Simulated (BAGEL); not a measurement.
# CH3KS (SMILES C[S][K]) at B3LYP/def2-TZVP (density fitting with qzvpp-jkfit)

Aim: the energy change on altering one bond length of CH3KS at B3LYP/def2-TZVP (density fitting with qzvpp-jkfit), from 2 runs. 

The calculation is run with BAGEL 1.2.2.

## (1) The structure to begin with

The species is CH3KS (6 atoms), meant as a singlet with charge 0. SMILES: `C[S][K]`. The shape is that of a PBE0-D4/def2-TZVP optimisation.

Bond lengths: C1–S2 1.819 Å, S2–K3 2.809 Å, C1–H4 1.092 Å, C1–H5 1.093 Å, C1–H6 1.093 Å. Angles: C1–S2–K3 117.1°, S2–C1–H4 109.5°, S2–C1–H5 111.9°, S2–C1–H6 111.9°, H4–C1–H5 107.6°, H4–C1–H6 107.6°, H5–C1–H6 108.3°.

## (2) A single-point energy at B3LYP/def2-TZVP (density fitting with qzvpp-jkfit)

Input file dft.json:

```json
{ "bagel": [

{
  "title": "molecule",
  "basis": "def2-tzvp.json",
  "df_basis": "qzvpp-jkfit",
  "angstrom": true,
  "geometry": [
    { "atom": "C", "xyz": [   -0.468800,    0.429300,   -0.376400 ] },
    { "atom": "S", "xyz": [   -0.102100,   -1.249500,    0.219700 ] },
    { "atom": "K", "xyz": [    2.293000,   -1.605900,    1.643000 ] },
    { "atom": "H", "xyz": [   -1.422100,    0.425800,   -0.910000 ] },
    { "atom": "H", "xyz": [    0.295500,    0.792000,   -1.068500 ] },
    { "atom": "H", "xyz": [   -0.553400,    1.144300,    0.445900 ] }
  ]
},
{ "title": "ks", "xc_func": "b3lyp" },
{ "title": "print", "file": "orbitals.molden", "orbitals": true }

]}
```

The basis set def2-TZVP is read from a file made from the Basis Set Exchange's data (not shown).

Launch:

```console
$ BAGEL_NUM_THREADS=1 BAGEL dft.json > dft.out
```

The log of the run:

```text
* using 1 threads per process

  ===============================================================
  ===============================================================

  *** Geometry ***

  { "atom" : "C", "xyz" : [     -0.885904,      0.811259,     -0.711293 ] },
  { "atom" : "S", "xyz" : [     -0.192941,     -2.361213,      0.415173 ] },
  { "atom" : "K", "xyz" : [      4.333142,     -3.034711,      3.104820 ] },
  { "atom" : "H", "xyz" : [     -2.687380,      0.804645,     -1.719651 ] },
  { "atom" : "H", "xyz" : [      0.558414,      1.496663,     -2.019172 ] },
  { "atom" : "H", "xyz" : [     -1.045774,      2.162414,      0.842629 ] },

  Number of auxiliary basis functions:      417

  Since a DF basis is specified, we compute 2- and 3-index integrals:
    o Being stored without compression. Storage requirement is 0.047 GB

  Number of basis functions:      119
  Number of electrons      :       44

    * METHOD: MOLECULE                             0.22

  *** Kohn-Sham DFT ***

    * Removing 9878 points whose weight is below 1.00e-10
    * Grid points: 79558

  === Nuclear Repulsion ===
   127.2997799427

       - DIIS with orbital gradients will be used.

  === KS iteration (b3lyp / def2-tzvp.json) ===
      0       -951.73858777          0.15741215           0.38
      1       -834.45137192          0.19505416           0.37
      2       -905.69206435          0.16661483           0.36
      3       -977.29620166          0.10303652           0.37
      4       -990.89517247          0.15804218           0.37
      5      -1003.51436570          0.10396396           0.38
      6      -1037.48343052          0.03677758           0.38
      7      -1037.53180758          0.02414079           0.39
      8      -1037.93433346          0.01394259           0.38
      9      -1038.00022122          0.01049230           0.38
     10      -1038.11193056          0.00168996           0.37
     11      -1038.11399431          0.00053711           0.37
     12      -1038.11426557          0.00007235           0.37
     13      -1038.11426866          0.00002079           0.37
     14      -1038.11426895          0.00000563           0.37
     15      -1038.11426899          0.00000102           0.38
     16      -1038.11426899          0.00000061           0.37
     17      -1038.11426899          0.00000025           0.37
     18      -1038.11426899          0.00000008           0.38
     19      -1038.11426899          0.00000001           0.37
     20      -1038.11426899          0.00000001           0.37
    * SCF iteration converged.

    * Permanent dipole moment:
           (   -3.164504,     0.298207,    -1.840296) a.u.

    * METHOD: KS                                   8.29

    * METHOD: PRINT                                0.04

  ===============================================================
```

Run time: 8.7 s. Hardware: 1 thread of Arm Neoverse V1, shared host; peak memory 0.45 GiB.

## (3) The distorted shape

Input file job.json:

```json
{ "bagel" : [

{
  "title" : "molecule",
  "basis" : "def2-tzvp.json",
  "df_basis" : "qzvpp-jkfit",
  "angstrom" : true,
  "geometry" : [
    { "atom" : "C", "xyz" : [      -1.385988,      -0.005953,       0.454146 ] },
    { "atom" : "S", "xyz" : [      -1.019288,      -1.684753,       1.050246 ] },
    { "atom" : "K", "xyz" : [       1.375812,      -2.041153,       2.473546 ] },
    { "atom" : "H", "xyz" : [      -2.339288,      -0.009453,      -0.079454 ] },
    { "atom" : "H", "xyz" : [       0.295500,       0.792000,      -1.068500 ] },
    { "atom" : "H", "xyz" : [      -1.470588,       0.709047,       1.276446 ] }
  ]
},

{ "title" : "ks", "xc_func" : "b3lyp" },

{ "title" : "print", "file" : "orbitals.molden", "orbitals" : true }

]}
```

The basis set def2-TZVP is read from a file made from the Basis Set Exchange's data (not shown).

Launch:

```console
$ BAGEL_NUM_THREADS=1 BAGEL job.json > job.out
```

The log of the run:

```text
* using 1 threads per process

  ===============================================================
  ===============================================================

  *** Geometry ***

  { "atom" : "C", "xyz" : [     -2.619138,     -0.011250,      0.858212 ] },
  { "atom" : "S", "xyz" : [     -1.926175,     -3.183722,      1.984677 ] },
  { "atom" : "K", "xyz" : [      2.599908,     -3.857220,      4.674324 ] },
  { "atom" : "H", "xyz" : [     -4.420614,     -0.017864,     -0.150146 ] },
  { "atom" : "H", "xyz" : [      0.558414,      1.496663,     -2.019172 ] },
  { "atom" : "H", "xyz" : [     -2.779009,      1.339905,      2.412133 ] },

  Number of auxiliary basis functions:      417

  Since a DF basis is specified, we compute 2- and 3-index integrals:
    o Being stored without compression. Storage requirement is 0.047 GB

  Number of basis functions:      119
  Number of electrons      :       44

    * METHOD: MOLECULE                             0.23

  *** Kohn-Sham DFT ***

    * Removing 8946 points whose weight is below 1.00e-10
    * Grid points: 80490

  === Nuclear Repulsion ===
   124.1501959264

       - DIIS with orbital gradients will be used.

  === KS iteration (b3lyp / def2-tzvp.json) ===
      0       -952.58494639          0.15708049           0.39
      1       -842.09734298          0.18305516           0.37
      2       -906.92500104          0.16673696           0.37
      3       -977.79261882          0.10580151           0.37
      4       -991.50282507          0.14464567           0.39
      5      -1019.09390796          0.08267941           0.40
      6      -1037.35299085          0.02491788           0.38
      7      -1035.79485804          0.04154323           0.37
      8      -1037.88560237          0.01213433           0.39
      9      -1037.86480108          0.00951372           0.39
     10      -1037.96217013          0.00286366           0.37
     11      -1037.96704523          0.00169447           0.37
     12      -1037.96942665          0.00052373           0.38
     13      -1037.96973868          0.00006411           0.38
     14      -1037.96974121          0.00001966           0.38
     15      -1037.96974156          0.00000838           0.39
     16      -1037.96974159          0.00000312           0.38
     17      -1037.96974160          0.00000070           0.39
     18      -1037.96974160          0.00000037           0.36
     19      -1037.96974160          0.00000018           0.37
     20      -1037.96974160          0.00000009           0.37
     21      -1037.96974160          0.00000007           0.37
     22      -1037.96974160          0.00000001           0.37
     23      -1037.96974160          0.00000001           0.37
    * SCF iteration converged.

    * Permanent dipole moment:
           (   -2.653830,     1.573091,    -3.138133) a.u.

    * METHOD: KS                                   9.54

    * METHOD: PRINT                                0.04

  ===============================================================
```

Run time: 10 s. Hardware: 1 thread of Arm Neoverse V1, shared host; peak memory 0.45 GiB.

## (4) Outcome

Level: B3LYP/def2-TZVP (density fitting with qzvpp-jkfit).

```
                                                         quantity           value
                                        first shape: total energy  -1038.11427 Eh
                                       first shape: dipole moment          9.34 D
                                         first shape: HOMO energy        -4.08 eV
                                         first shape: LUMO energy        -1.61 eV
                                       first shape: HOMO–LUMO gap         2.47 eV
                                    distorted shape: total energy  -1037.96974 Eh
                                   distorted shape: dipole moment         11.19 D
                                     distorted shape: HOMO energy        -4.41 eV
                                     distorted shape: LUMO energy        -1.87 eV
                                   distorted shape: HOMO–LUMO gap         2.55 eV
energy change with the C1–H5 bond stretched from 1.093 to 2.405 Å        3.933 eV
```

What this shows: One bond (distorted shape) is far stretched, which a spin-restricted single reference describes badly; a broken-symmetry solution may lie lower. With the C1–H5 bond stretched from 1.093 to 2.405 Å the energy rises by 3.93 eV (91 kcal/mol). The first shape isn't relaxed at this level, so the change isn't measured from a minimum. A restricted reference can't describe the breaking bond well at this length.
